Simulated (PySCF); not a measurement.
# C4H6O3: runs on many settings, part 2 of 2

PySCF 2.14.0. Atoms count from 0. The steps go on from the part before.

### Step 6. Spin-spin couplings: PW91/pcSseg-0

The job: settings as JSON, then the geometry in Å.

```
{"job": {"kind": "j", "xc": "PW91", "basis": "pcSseg-0", "scf": {"damp": 0.2}}, "charge": 0, "multiplicity": 1}
O      2.001002     0.653788     1.401927
C      1.819105     0.021847     0.405573
C      0.784349     0.349372    -0.679701
O     -0.156782     1.294890    -0.286636
C     -1.156359     0.571576     0.403560
C     -1.090018    -0.840095    -0.220393
O      0.074596    -0.815995    -1.030801
H      2.386950    -0.897173     0.162568
H      1.323197     0.720185    -1.563369
H     -0.936507     0.540634     1.477118
H     -2.107464     1.076228     0.236141
H     -1.004364    -1.618708     0.544869
H     -1.942093    -1.056065    -0.868583
```

With the program's defaults for keys left out, this is: PW91/pcSseg-0 indirect spin-spin coupling, non-relativistic, gas phase.

The program printed:

```text
damping 0.20 in the first 6 cycles
final grid: 110688 points
cycle   1  E = -380.4161187588  dE =  1.169e+00  |g| = 1.066e+00  |ddm| = 3.771e+00
cycle   2  E = -379.8623400334  dE =  5.538e-01  |g| = 1.980e+00  |ddm| = 3.316e+00
cycle   3  E = -379.1326616154  dE =  7.297e-01  |g| = 2.776e+00  |ddm| = 4.256e+00
cycle   4  E = -374.9592744355  dE =  4.173e+00  |g| = 4.675e+00  |ddm| = 1.049e+01
cycle   5  E = -373.6910258327  dE =  1.268e+00  |g| = 5.521e+00  |ddm| = 1.174e+01
cycle   6  E = -351.2696634444  dE =  2.242e+01  |g| = 7.521e+00  |ddm| = 1.414e+01
cycle   7  E = -300.5162899861  dE =  5.075e+01  |g| = 8.800e+00  |ddm| = 2.572e+01
cycle   8  E = -347.9782784612  dE = -4.746e+01  |g| = 9.213e+00  |ddm| = 2.763e+01
cycle   9  E = -377.3005259835  dE = -2.932e+01  |g| = 3.432e+00  |ddm| = 1.625e+01
cycle  10  E = -363.6502120717  dE =  1.365e+01  |g| = 4.769e+00  |ddm| = 2.002e+01
cycle  11  E = -378.2144048419  dE = -1.456e+01  |g| = 2.698e+00  |ddm| = 2.060e+01
cycle  12  E = -380.3933349078  dE = -2.179e+00  |g| = 1.083e+00  |ddm| = 3.579e+00
cycle  13  E = -380.4253663282  dE = -3.203e-02  |g| = 9.191e-01  |ddm| = 1.755e+00
cycle  14  E = -380.6251629929  dE = -1.998e-01  |g| = 2.220e-01  |ddm| = 1.052e+00
cycle  15  E = -380.6335319825  dE = -8.369e-03  |g| = 1.086e-01  |ddm| = 2.693e-01
cycle  16  E = -380.6360575491  dE = -2.526e-03  |g| = 4.016e-02  |ddm| = 1.590e-01
cycle  17  E = -380.6362651466  dE = -2.076e-04  |g| = 2.725e-02  |ddm| = 5.581e-02
cycle  18  E = -380.6363962532  dE = -1.311e-04  |g| = 7.322e-03  |ddm| = 2.404e-02
cycle  19  E = -380.6364083986  dE = -1.215e-05  |g| = 2.006e-03  |ddm| = 1.035e-02
cycle  20  E = -380.6364094268  dE = -1.028e-06  |g| = 1.298e-04  |ddm| = 3.498e-03
cycle  21  E = -380.6364094304  dE = -3.520e-09  |g| = 6.903e-05  |ddm| = 3.093e-04
cycle  22  E = -380.6364094316  dE = -1.218e-09  |g| = 2.249e-05  |ddm| = 1.165e-04
cycle  23  E = -380.6364094316  dE = -6.457e-11  |g| = 1.466e-05  |ddm| = 4.000e-05
converged SCF energy = -380.6364094316

Indirect spin-spin couplings (Hz)
  i      j    bonds     total        FC       PSO       DSO        SD
  0 O    1 C    1     43.493    18.530    25.065    -0.102         -
  0 O    2 C    2     -2.556    -4.103     1.541     0.006         -
  0 O    4 C    4     -0.221    -0.217    -0.005    -0.000         -
  0 O    5 C    4      0.250     0.154     0.073     0.022         -
  0 O    7 H    2     -2.034    -6.735     4.357     0.344         -
  0 O    8 H    3     -2.050    -2.377     0.139     0.188         -
  0 O    9 H    5     -0.521    -0.264    -0.108    -0.149         -
  1 C    2 C    1     87.531    88.502    -1.326     0.355         -
  1 C    3 O    2     -3.251    -3.311     0.082    -0.022         -
  1 C    4 C    3      0.575     0.587    -0.025     0.013         -
  1 C    5 C    3     -0.148    -0.116    -0.043     0.010         -
  1 C    6 O    2     -7.730    -8.682     0.989    -0.037         -
  1 C    7 H    1    169.105   168.898    -1.002     1.210         -
  1 C    8 H    2      2.415     2.172     0.079     0.164         -
  1 C    9 H    4      0.540     0.459    -0.090     0.171         -
  1 C   10 H    4     -0.683    -0.440     0.139    -0.382         -
  1 C   11 H    4      0.866     0.758    -0.023     0.131         -
  2 C    3 O    1     45.323    43.325     2.193    -0.196         -
  2 C    4 C    2     -0.282     0.060    -0.384     0.042         -
  2 C    5 C    2      0.272     0.563    -0.324     0.033         -
  2 C    6 O    1     46.612    45.721     1.083    -0.192         -
  2 C    7 H    2     30.142    30.058    -0.052     0.136         -
  2 C    8 H    1    180.177   178.647     0.019     1.511         -
  2 C    9 H    3     -0.160     0.076    -0.138    -0.099         -
  2 C   10 H    3      6.789     7.168     0.129    -0.508         -
  2 C   11 H    3      1.295     1.574    -0.035    -0.244         -
  2 C   12 H    3      3.834     4.155     0.113    -0.434         -
  3 O    4 C    1     36.153    36.695    -0.377    -0.165         -
  3 O    5 C    2     -1.868    -2.335     0.484    -0.017         -
  3 O    7 H    3     -1.523    -1.749    -0.010     0.237         -
  3 O    8 H    2    -13.863   -13.810    -0.044    -0.009         -
  3 O    9 H    2     -4.350    -3.964    -0.412     0.026         -
  3 O   10 H    2    -12.682   -12.037    -0.650     0.005         -
  3 O   11 H    3      0.324     0.253    -0.148     0.219         -
  3 O   12 H    3     -0.091    -0.197    -0.041     0.147         -
  4 C    5 C    1     55.134    55.184    -0.330     0.280         -
  4 C    6 O    2     -1.764    -2.143     0.394    -0.015         -
  4 C    7 H    4     -0.331    -0.162     0.123    -0.292         -
  4 C    8 H    3      7.831     8.217     0.192    -0.578         -
  4 C    9 H    1    151.542   149.903     0.478     1.160         -
  4 C   10 H    1    163.235   161.657     0.470     1.108         -
  4 C   11 H    2     -1.199    -1.115    -0.083    -0.001         -
  4 C   12 H    2     -3.596    -3.509    -0.054    -0.033         -
  5 C    6 O    1     36.332    37.001    -0.509    -0.161         -
  5 C    8 H    3      7.697     8.050     0.199    -0.551         -
  5 C    9 H    2     -1.708    -1.584    -0.139     0.014         -
  5 C   10 H    2     -2.460    -2.398    -0.013    -0.049         -
  5 C   11 H    1    153.079   151.448     0.516     1.115         -
  5 C   12 H    1    161.765   160.175     0.492     1.098         -
  6 O    7 H    3     -0.108    -0.047     0.045    -0.106         -
  6 O    8 H    2    -12.900   -12.652    -0.241    -0.007         -
  6 O    9 H    3     -0.077    -0.057    -0.182     0.163         -
  6 O   10 H    3     -0.881    -1.008    -0.086     0.212         -
  6 O   11 H    2     -6.559    -6.083    -0.512     0.037         -
  6 O   12 H    2    -11.731   -11.151    -0.595     0.014         -
  7 H    8 H    3     -0.684    -0.710     0.324    -0.298         -
  7 H    9 H    5     -0.410     0.103     0.319    -0.832         -
  7 H   10 H    5     -0.570     0.429     0.722    -1.722         -
  7 H   12 H    5     -0.844    -0.034     0.570    -1.379         -
  8 H    9 H    4     -2.367    -0.981     0.870    -2.256         -
  8 H   10 H    4     -1.967    -0.726     0.716    -1.957         -
  8 H   11 H    4     -2.188    -0.808     0.905    -2.284         -
  8 H   12 H    4     -1.634    -0.551     0.614    -1.696         -
  9 H   10 H    2     -9.336    -8.430     0.947    -1.853         -
  9 H   11 H    3      6.549     6.139    -0.391     0.802         -
  9 H   12 H    3      3.379     4.640     0.807    -2.069         -
 10 H   11 H    3      1.411     2.457     0.678    -1.724         -
 10 H   12 H    3      5.905     5.673    -0.238     0.470         -
 11 H   12 H    2     -8.553    -7.610     0.967    -1.911         -
```

It took 12 s on 1 thread of Arm Neoverse V2, shared host; peak memory 0.43 GiB.

This basis has no tight s functions, so the Fermi-contact terms are rough.

Key values: J(C2,H8) 180.2 Hz, J(C1,H7) 169.1 Hz, J(C4,H10) 162.5 Hz (means over like pairs).

### Step 7. Side by side: spin-spin couplings

Couplings (Hz), each a mean over the pairs like the one named, with basis size and wall time:

```tsv
run	C1–H7	C2–H8	C4–H10	C4–H9	C1–C2	C4–C5	C2–H7	functions	time
PBE0/6-31++G**	180.8	180.3	165.5	163.8	63.6	48.2	27.4	162	21 s
PW91/pcSseg-0	169.1	180.2	162.5	152.3	87.5	55.1	30.1	75	12 s
```

### Step 8. Outcome

This closing draws on all 2 parts.

```
                                                               quantity                                            value
                         largest coupling of the table (PBE0/6-31++G**)                          1J(C,H) C1–H7, 180.8 Hz
13C shifts against TMS (PBE0/pcSseg-1, means over atoms taken as alike)                           206.3, 109.6, 67.0 ppm
 1H shifts against TMS (PBE0/pcSseg-1, means over atoms taken as alike)                       9.78, 5.36, 4.20, 3.96 ppm
17O shifts against H2O (PBE0/pcSseg-1, means over atoms taken as alike)                                  714.8, 72.7 ppm
                                  surface potential, least and greatest                               -1.51 V and 1.34 V
                                range of J(C1,H7), mean over like pairs                                169.1 to 180.8 Hz
                                          property runs in this session  5, of which 0 failed and 1 gave unsound results
```

What this shows: Single values in the summary come from the first run of each kind that ended normally (PBE0/6-31++G**; PBE0/pcSseg-1), which need not be the best level. In the run at PBE0/6-31++G**, the largest coupling of the table is C1–H7, 180.8 Hz, of which the Fermi-contact term gives 181.0 Hz. Couplings across rotatable bonds belong to this one conformer; where others are populated, the observed values are averages. The most deshielded carbon is C1 (aldehyde carbonyl carbon), at 206.3 ppm: the double bond to the heteroatom, with no lone-pair donor beside it, deshields it most. H7 (hydrogen on an aldehyde carbonyl carbon) lies farthest downfield among hydrogen, at 9.78 ppm; deshielded by the polar, anisotropic C=O bond. At PBE0/pcSseg-1: The widest tensor belongs to O0: span 1447 ppm, with a paramagnetic part of -777 ppm. At PBE0/pcSseg-1, counted by nearest atom on the grid, the HOMO lies on O0 38 %; O6 14 %, the LUMO on C1 42 %; O0 33 %. The coupling C1–H7, as a mean over pairs of its kind, runs from 169.1 Hz (PW91/pcSseg-0) to 180.8 Hz (PBE0/6-31++G**). Couplings from bases without tight functions are rough.
